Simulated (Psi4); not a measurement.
# SnO (SMILES [O]=[Sn]): B3LYP/def2-SVP (core potential, sweep point 7)

What is the vertical singlet–triplet gap of SnO at B3LYP/def2-SVP (core potential, sweep point 7)? 

Program for the calculation: Psi4 1.11.

4 further runs of the same task are left out: 4 set aside as unsound or not needed.

## (1) The molecule

SnO: 2 atoms, total charge 0, spin state singlet. As SMILES, `[O]=[Sn]`. The shape comes from GFN2-xTB, which is rough for such elements, and wasn't checked as a minimum.

Bond lengths: O1–Sn2 1.804 Å.

## (2) The energy at B3LYP/def2-SVP (core potential, sweep point 7)

File calc.dat:

```
memory 1600 MB

molecule {
  0 1
  O      0.000000     0.000000     0.000000
  Sn     0.000000     0.000000     1.803580
  symmetry c1
}

set basis def2-SVP
set puream true
set scf_type pk
set dft_radial_points 150
set dft_spherical_points 974

energy("b3lyp")
print_variables()
```

Command:

```sh
psi4 -i calc.dat -o calc.out -n 1
```

calc.out:

```text
Psi4 1.11 release

   => Loading Basis Set <=

    Name: DEF2-SVP
    Role: ORBITAL
    Keyword: BASIS

    !!!  WARNING: ECP capability is in beta. Please check occupations closely.  !!!

         ---------------------------------------------------------
                                   SCF
                              RKS Reference
                        1 Threads,   1525 MiB Core
         ---------------------------------------------------------

  ==> Geometry <==

    Molecular point group: c1
    Full point group: C_inf_v

    Geometry (in Angstrom), charge = 0, multiplicity = 1:

       Center              X                  Y                   Z               Mass
    ------------   -----------------  -----------------  -----------------  -----------------
         O            0.000000000000     0.000000000000    -1.591300969321    15.994914619570
         SN           0.000000000000     0.000000000000     0.212279030679   119.902201630000

  Running in c1 symmetry.

  Rotational constants: A = ************  B =      0.36722  C =      0.36722 [cm^-1]
  Rotational constants: A = ************  B =  11008.99147  C =  11008.99147 [MHz]
  Nuclear repulsion =   51.639067342685109

  Charge       = 0
  Multiplicity = 1
  Electrons    = 30
  Nalpha       = 15
  Nbeta        = 15

  ==> Algorithm <==

  SCF Algorithm Type is PK.
  DIIS enabled.
  MOM disabled.
  Fractional occupation disabled.
  Guess Type is SAD.
  Energy threshold   = 1.00e-06
  Density threshold  = 1.00e-06
  Integral threshold = 1.00e-12

  ==> Primary Basis <==

  Basis Set: DEF2-SVP
    Blend: DEF2-SVP
    Number of shells: 16
    Number of basis functions: 40
    Number of Cartesian functions: 43
    Spherical Harmonics?: true
    Max angular momentum: 2

  Core potential: DEF2-SVP
    Number of shells: 4
    Number of ECP primitives: 18
    Number of ECP core electrons: 28
    Max angular momentum: 3

  ==> DFT Potential <==

   => LibXC <=

    Version 7.1.2

   => Composite Functional: B3LYP <=

    B3LYP Hyb-GGA Exchange-Correlation Functional

    Deriv               =              1
    GGA                 =           TRUE
    Meta                =          FALSE

    Exchange Hybrid     =           TRUE
    MP2 Hybrid          =          FALSE

   => Exchange Functionals <=

    0.0800   Slater exchange
    0.7200         Becke 88

   => Exact (HF) Exchange <=

    0.2000               HF

   => Correlation Functionals <=

    0.1900   Vosko, Wilk & Nusair (VWN5_RPA)
    0.8100   Lee, Yang & Parr

   => LibXC Density Thresholds  <==

    XC_HYB_GGA_XC_B3LYP:  1.00E-15

   => Molecular Quadrature <=

    Radial Scheme          =       TREUTLER
    Pruning Scheme         =           NONE
    Nuclear Scheme         =       TREUTLER

    Blocking Scheme        =         OCTREE
    BS radius alpha        =              1
    Pruning alpha          =              1
    Radial Points          =            150
    Spherical Points       =            974
    Total Points           =         270225
    Total Blocks           =           2082
    Max Points             =            256
    Max Functions          =             40
    Weights Tolerance      =       1.00E-15

  ==> Integral Setup <==

  Using in-core PK algorithm.
   Calculation information:
      Number of atoms:                   2
      Number of AO shells:              16
      Number of primitives:             35
      Number of atomic orbitals:        43
      Number of basis functions:        40

      Integral cutoff                 1.00e-12
      Number of threads:                 1

  Performing in-core PK
  Using 673220 doubles for integral storage.
  We computed 9312 shell quartets total.
  Whereas there are 9316 unique shell quartets.

  ==> DiskJK: Disk-Based J/K Matrices <==

    J tasked:                  Yes
    K tasked:                  Yes
    wK tasked:                  No
    Memory [MiB]:              863
    Schwarz Cutoff:          1E-12

  Cached 100.0% of DFT collocation blocks in 0.274 [GiB].

  Minimum eigenvalue in the overlap matrix is 3.1996678683E-02.
  Reciprocal condition number of the overlap matrix is 9.7582482813E-03.
    Using symmetric orthogonalization.

  ==> Pre-Iterations <==

  SCF Guess: Superposition of Atomic Densities via on-the-fly atomic UHF (no occupation information).

   -------------------------
    Irrep   Nso     Nmo
   -------------------------
     A         40      40
   -------------------------
    Total      40      40
   -------------------------

  ==> Iterations <==

                        Total Energy        Delta E     RMS |[F,P]|

   @RKS iter SAD:  -287.84804723874589   -2.87848e+02   0.00000e+00
   @RKS iter   1:  -289.03197309999553   -1.18393e+00   2.50064e-02 ADIIS/DIIS
   @RKS iter   2:  -282.99746532606463    6.03451e+00   5.98757e-02 ADIIS/DIIS
   @RKS iter   3:  -289.43421732902709   -6.43675e+00   1.18130e-02 ADIIS/DIIS
   @RKS iter   4:  -289.47906908903758   -4.48518e-02   6.83575e-03 ADIIS/DIIS
   @RKS iter   5:  -289.49395312009926   -1.48840e-02   5.37681e-03 ADIIS/DIIS
   @RKS iter   6:  -289.51451895642572   -2.05658e-02   1.17375e-03 ADIIS/DIIS
   @RKS iter   7:  -289.51560814337410   -1.08919e-03   6.14009e-05 DIIS
   @RKS iter   8:  -289.51561077269281   -2.62932e-06   1.19510e-05 DIIS
   @RKS iter   9:  -289.51561087654193   -1.03849e-07   6.60458e-07 DIIS
  Energy and wave function converged.

  ==> Post-Iterations <==

   Electrons on quadrature grid:
      Ntotal   =   30.0000000261 ; deviation = 2.611e-08

    Orbital Energies [Eh]
    ---------------------

    Doubly Occupied:

       1A    -19.098786     2A     -5.107605     3A     -3.451540
       4A     -3.451540     5A     -3.441669     6A     -1.052088
       7A     -1.034917     8A     -1.034917     9A     -1.027127
      10A     -1.027127    11A     -0.839290    12A     -0.425924
      13A     -0.280125    14A     -0.280125    15A     -0.270218

    Virtual:

      16A     -0.082829    17A     -0.082829    18A      0.024766
      19A      0.142642    20A      0.227000    21A      0.227000
      22A      0.309405    23A      0.329263    24A      0.329263
      25A      0.398593    26A      0.398593    27A      0.548442
      28A      1.040555    29A      1.055821    30A      1.055821
      31A      1.345161    32A      2.673401    33A      2.673401
      34A      2.710258    35A      2.710258    36A      2.887709
      37A     14.395327    38A     14.395327    39A     14.962661
      40A     51.644786

    Final Occupation by Irrep:
              A
    DOCC [    15 ]
    NA   [    15 ]
    NB   [    15 ]

  @RKS Final Energy:  -289.51561087654193

   => Energetics <=

    Nuclear Repulsion Energy =             51.6390673426851095
    One-Electron Energy =                -583.3258948690383932
    Two-Electron Energy =                 263.8142810458489862
    DFT Exchange-Correlation Energy =     -21.6430643960376941
    Empirical Dispersion Energy =           0.0000000000000000
    VV10 Nonlocal Energy =                  0.0000000000000000
    Total Energy =                       -289.5156108765419276

Computation Completed

Properties will be evaluated at   0.000000,   0.000000,   0.000000 [a0]

Properties computed using the SCF density matrix

 Multipole Moments:

 ------------------------------------------------------------------------------------
     Multipole            Electronic (a.u.)      Nuclear  (a.u.)        Total (a.u.)
 ------------------------------------------------------------------------------------

 L = 1.  Multiply by 2.5417464519 to convert [e a0] to [Debye]
 Dipole X            :          0.0000001            0.0000000            0.0000001
 Dipole Y            :         -0.0000000            0.0000000           -0.0000000
 Dipole Z            :         16.6792331          -15.2317011            1.4475320
 Magnitude           :                                                    1.4475320

 ------------------------------------------------------------------------------------

	total time  =          4 seconds =       0.07 minutes

  Variable Map:
  ----------------------------------------------------------------------------
  "CURRENT ENERGY"              =>    -289.515610876542
  "CURRENT REFERENCE ENERGY"    =>    -289.515610876542
  "DD SOLVATION ENERGY"         =>       0.000000000000
  "DFT FUNCTIONAL TOTAL ENERGY" =>    -289.515610876542
  "DFT TOTAL ENERGY"            =>    -289.515610876542
  "DFT VV10 ENERGY"             =>       0.000000000000
  "DFT XC ENERGY"               =>     -21.643064396038
  "GRID ELECTRONS ALPHA"        =>      15.000000013057
  "GRID ELECTRONS BETA"         =>      15.000000013057
  "GRID ELECTRONS TOTAL"        =>      30.000000026114
  "NUCLEAR REPULSION ENERGY"    =>      51.639067342685
  "ONE-ELECTRON ENERGY"         =>    -583.325894869038
  "PCM POLARIZATION ENERGY"     =>       0.000000000000
  "PE ENERGY"                   =>       0.000000000000
  "SCF ITERATION ENERGY"        =>    -289.515610876542
  "SCF ITERATIONS"              =>       9.000000000000
  "SCF TOTAL ENERGY"            =>    -289.515610876542
  "TWO-ELECTRON ENERGY"         =>     263.814281045849
  "XC GRID RADIAL POINTS"       =>     150.000000000000
  "XC GRID SPHERICAL POINTS"    =>     974.000000000000
  "XC GRID TOTAL POINTS"        =>  270225.000000000000

  Array Variable Map:
  ----------------------------------------------------------------------------
  "CURRENT DIPOLE"              =>       0.000000107527 ... 1.447532040194 1 by 3
  "SCF DIPOLE"                  =>       0.000000107527 ... 1.447532040194 1 by 3
  "SCF TOTAL ENERGIES"          =>    -287.848047238746 ... -289.515610876542 1 by 10

    Psi4 run time: 0:00:04.08
```

It took 5.4 s on 1 thread of AMD EPYC 7B13 (Zen 3), shared host; peak memory 0.51 GiB.

## (3) The triplet

File osn.inp:

```
memory 1600 MB

molecule molecule1 {
  0 3
  O      0.000000     0.000000     0.000000
  Sn     0.000000     0.000000     1.803580
  symmetry c1
}

set basis def2-SVP
set reference uks
set puream true
set scf_type pk
set dft_radial_points 150
set dft_spherical_points 974
set maxiter 150

E, wfn = energy("b3lyp", return_wfn=True)
```

Command:

```sh
psi4 osn.inp osn.out -n 1
```

osn.out:

```text
Psi4 1.11 release

   => Loading Basis Set <=

    Name: DEF2-SVP
    Role: ORBITAL
    Keyword: BASIS

    !!!  WARNING: ECP capability is in beta. Please check occupations closely.  !!!

         ---------------------------------------------------------
                                   SCF
                              UKS Reference
                        1 Threads,   1525 MiB Core
         ---------------------------------------------------------

  ==> Geometry <==

    Molecular point group: c1
    Full point group: C_inf_v

    Geometry (in Angstrom), charge = 0, multiplicity = 3:

       Center              X                  Y                   Z               Mass
    ------------   -----------------  -----------------  -----------------  -----------------
         O            0.000000000000     0.000000000000    -1.591300969321    15.994914619570
         SN           0.000000000000     0.000000000000     0.212279030679   119.902201630000

  Running in c1 symmetry.

  Rotational constants: A = ************  B =      0.36722  C =      0.36722 [cm^-1]
  Rotational constants: A = ************  B =  11008.99147  C =  11008.99147 [MHz]
  Nuclear repulsion =   51.639067342685109

  Charge       = 0
  Multiplicity = 3
  Electrons    = 30
  Nalpha       = 16
  Nbeta        = 14

  ==> Algorithm <==

  SCF Algorithm Type is PK.
  DIIS enabled.
  MOM disabled.
  Fractional occupation disabled.
  Guess Type is SAD.
  Energy threshold   = 1.00e-06
  Density threshold  = 1.00e-06
  Integral threshold = 1.00e-12

  ==> Primary Basis <==

  Basis Set: DEF2-SVP
    Blend: DEF2-SVP
    Number of shells: 16
    Number of basis functions: 40
    Number of Cartesian functions: 43
    Spherical Harmonics?: true
    Max angular momentum: 2

  Core potential: DEF2-SVP
    Number of shells: 4
    Number of ECP primitives: 18
    Number of ECP core electrons: 28
    Max angular momentum: 3

  ==> DFT Potential <==

   => LibXC <=

    Version 7.1.2

   => Composite Functional: B3LYP <=

    B3LYP Hyb-GGA Exchange-Correlation Functional

    Deriv               =              1
    GGA                 =           TRUE
    Meta                =          FALSE

    Exchange Hybrid     =           TRUE
    MP2 Hybrid          =          FALSE

   => Exchange Functionals <=

    0.0800   Slater exchange
    0.7200         Becke 88

   => Exact (HF) Exchange <=

    0.2000               HF

   => Correlation Functionals <=

    0.1900   Vosko, Wilk & Nusair (VWN5_RPA)
    0.8100   Lee, Yang & Parr

   => LibXC Density Thresholds  <==

    XC_HYB_GGA_XC_B3LYP:  1.00E-15

   => Molecular Quadrature <=

    Radial Scheme          =       TREUTLER
    Pruning Scheme         =           NONE
    Nuclear Scheme         =       TREUTLER

    Blocking Scheme        =         OCTREE
    BS radius alpha        =              1
    Pruning alpha          =              1
    Radial Points          =            150
    Spherical Points       =            974
    Total Points           =         270225
    Total Blocks           =           2082
    Max Points             =            256
    Max Functions          =             40
    Weights Tolerance      =       1.00E-15

  ==> Integral Setup <==

  Using in-core PK algorithm.
   Calculation information:
      Number of atoms:                   2
      Number of AO shells:              16
      Number of primitives:             35
      Number of atomic orbitals:        43
      Number of basis functions:        40

      Integral cutoff                 1.00e-12
      Number of threads:                 1

  Performing in-core PK
  Using 673220 doubles for integral storage.
  We computed 9312 shell quartets total.
  Whereas there are 9316 unique shell quartets.

  ==> DiskJK: Disk-Based J/K Matrices <==

    J tasked:                  Yes
    K tasked:                  Yes
    wK tasked:                  No
    Memory [MiB]:              863
    Schwarz Cutoff:          1E-12

  Cached 100.0% of DFT collocation blocks in 0.274 [GiB].

  Minimum eigenvalue in the overlap matrix is 3.1996678683E-02.
  Reciprocal condition number of the overlap matrix is 9.7582482813E-03.
    Using symmetric orthogonalization.

  ==> Pre-Iterations <==

  SCF Guess: Superposition of Atomic Densities via on-the-fly atomic UHF (no occupation information).

   -------------------------
    Irrep   Nso     Nmo
   -------------------------
     A         40      40
   -------------------------
    Total      40      40
   -------------------------

  ==> Iterations <==

                        Total Energy        Delta E     RMS |[F,P]|

   @UKS iter SAD:  -287.84804723874589   -2.87848e+02   0.00000e+00
   @UKS iter   1:  -288.96656321950911   -1.11852e+00   2.30328e-02 DIIS/ADIIS
   @UKS iter   2:  -282.35522571380420    6.61134e+00   6.01481e-02 DIIS/ADIIS
   @UKS iter   3:  -289.25947078759430   -6.90425e+00   1.45030e-02 DIIS/ADIIS
   @UKS iter   4:  -289.37187999082192   -1.12409e-01   5.60191e-03 DIIS/ADIIS
   @UKS iter   5:  -289.39851913487172   -2.66391e-02   1.30086e-03 DIIS/ADIIS
   @UKS iter   6:  -289.39981852161537   -1.29939e-03   2.17409e-04 DIIS/ADIIS
   @UKS iter   7:  -289.39988156968957   -6.30481e-05   8.03605e-05 DIIS
   @UKS iter   8:  -289.39989353072127   -1.19610e-05   5.44138e-05 DIIS
   @UKS iter   9:  -289.39989742639324   -3.89567e-06   7.23193e-06 DIIS
   @UKS iter  10:  -289.39989754689992   -1.20507e-07   1.45588e-06 DIIS
   @UKS iter  11:  -289.39989755369515   -6.79523e-09   1.15269e-06 DIIS
   @UKS iter  12:  -289.39989755531622   -1.62106e-09   1.31795e-07 DIIS
  Energy and wave function converged.

  ==> Post-Iterations <==

   Electrons on quadrature grid:
      Nalpha   =   16.0000000151 ; deviation = 1.510e-08
      Nbeta    =   14.0000000154 ; deviation = 1.543e-08
      Ntotal   =   30.0000000305 ; deviation = 3.053e-08

   @Spin Contamination Metric:   8.738882941E-03
   @S^2 Expected:                2.000000000E+00
   @S^2 Observed:                2.008738883E+00
   @S   Expected:                1.000000000E+00
   @S   Observed:                1.000000000E+00

    Orbital Energies [Eh]
    ---------------------

    Alpha Occupied:

       1A    -19.156381     2A     -5.122119     3A     -3.466275
       4A     -3.465574     5A     -3.456259     6A     -1.085299
       7A     -1.049922     8A     -1.041272     9A     -1.041110
      10A     -1.040795    11A     -0.902694    12A     -0.479970
      13A     -0.343758    14A     -0.338324    15A     -0.331431
      16A     -0.151684

    Alpha Virtual:

      17A     -0.100976    18A      0.005272    19A      0.134163
      20A      0.221107    21A      0.221109    22A      0.282763
      23A      0.317371    24A      0.319667    25A      0.376635
      26A      0.378246    27A      0.520547    28A      0.963512
      29A      1.012442    30A      1.012461    31A      1.302998
      32A      2.621940    33A      2.623645    34A      2.624959
      35A      2.625103    36A      2.792893    37A     14.381577
      38A     14.387220    39A     14.942289    40A     51.632939

    Beta Occupied:

       1A    -19.133836     2A     -5.118581     3A     -3.464980
       4A     -3.461866     5A     -3.450889     6A     -1.070700
       7A     -1.047399     8A     -1.036733     9A     -1.035739
      10A     -1.035119    11A     -0.850513    12A     -0.407282
      13A     -0.308018    14A     -0.295492

    Beta Virtual:

      15A     -0.199852    16A     -0.084650    17A     -0.060212
      18A      0.029975    19A      0.148649    20A      0.224948
      21A      0.242524    22A      0.310601    23A      0.346952
      24A      0.347959    25A      0.392730    26A      0.413388
      27A      0.547135    28A      1.026881    29A      1.028384
      30A      1.038277    31A      1.334535    32A      2.647824
      33A      2.647913    34A      2.682395    35A      2.691983
      36A      2.869075    37A     14.383489    38A     14.395882
      39A     14.947785    40A     51.630572

    Final Occupation by Irrep:
              A
    DOCC [    14 ]
    SOCC [     2 ]
    NA   [    16 ]
    NB   [    14 ]

  @UKS Final Energy:  -289.39989755531622

   => Energetics <=

    Nuclear Repulsion Energy =             51.6390673426851095
    One-Electron Energy =                -582.5554607561964531
    Two-Electron Energy =                 263.1532000291039139
    DFT Exchange-Correlation Energy =     -21.6367041709088355
    Empirical Dispersion Energy =           0.0000000000000000
    VV10 Nonlocal Energy =                  0.0000000000000000
    Total Energy =                       -289.3998975553162154

  UHF NO Occupations:
  HONO-2 :   14  A 1.9973595
  HONO-1 :   15  A 1.0000000
  HONO-0 :   16  A 1.0000000
  LUNO+0 :   17  A 0.0026405
  LUNO+1 :   18  A 0.0008730
  LUNO+2 :   19  A 0.0005247
  LUNO+3 :   20  A 0.0002601

Computation Completed

Properties will be evaluated at   0.000000,   0.000000,   0.000000 [a0]

Properties computed using the SCF density matrix

 Multipole Moments:

 ------------------------------------------------------------------------------------
     Multipole            Electronic (a.u.)      Nuclear  (a.u.)        Total (a.u.)
 ------------------------------------------------------------------------------------

 L = 1.  Multiply by 2.5417464519 to convert [e a0] to [Debye]
 Dipole X            :          0.0000063            0.0000000            0.0000063
 Dipole Y            :         -0.0000024            0.0000000           -0.0000024
 Dipole Z            :         16.3038325          -15.2317011            1.0721314
 Magnitude           :                                                    1.0721314

 ------------------------------------------------------------------------------------

	total time  =          9 seconds =       0.15 minutes

    Psi4 run time: 0:00:08.60
```

Run time: 9.9 s. Hardware: 1 thread of AMD EPYC 7B13 (Zen 3), shared host; peak memory 0.51 GiB.

## (4) What came out

At B3LYP/def2-SVP (core potential, sweep point 7):

```
                                        quantity          value
                           singlet: total energy  -289.51561 Eh
                          singlet: dipole moment         3.68 D
                            singlet: HOMO energy       -7.35 eV
                            singlet: LUMO energy       -2.25 eV
                          singlet: HOMO–LUMO gap        5.10 eV
                           triplet: total energy  -289.39990 Eh
                          triplet: dipole moment         2.73 D
     triplet: HOMO energy (highest over α and β)       -4.13 eV
                                   triplet: ⟨S²⟩          2.009
vertical energy of the triplet above the singlet       3.149 eV
```

**Reading.** At this shape the triplet lies 3.15 eV (73 kcal/mol) above the singlet.
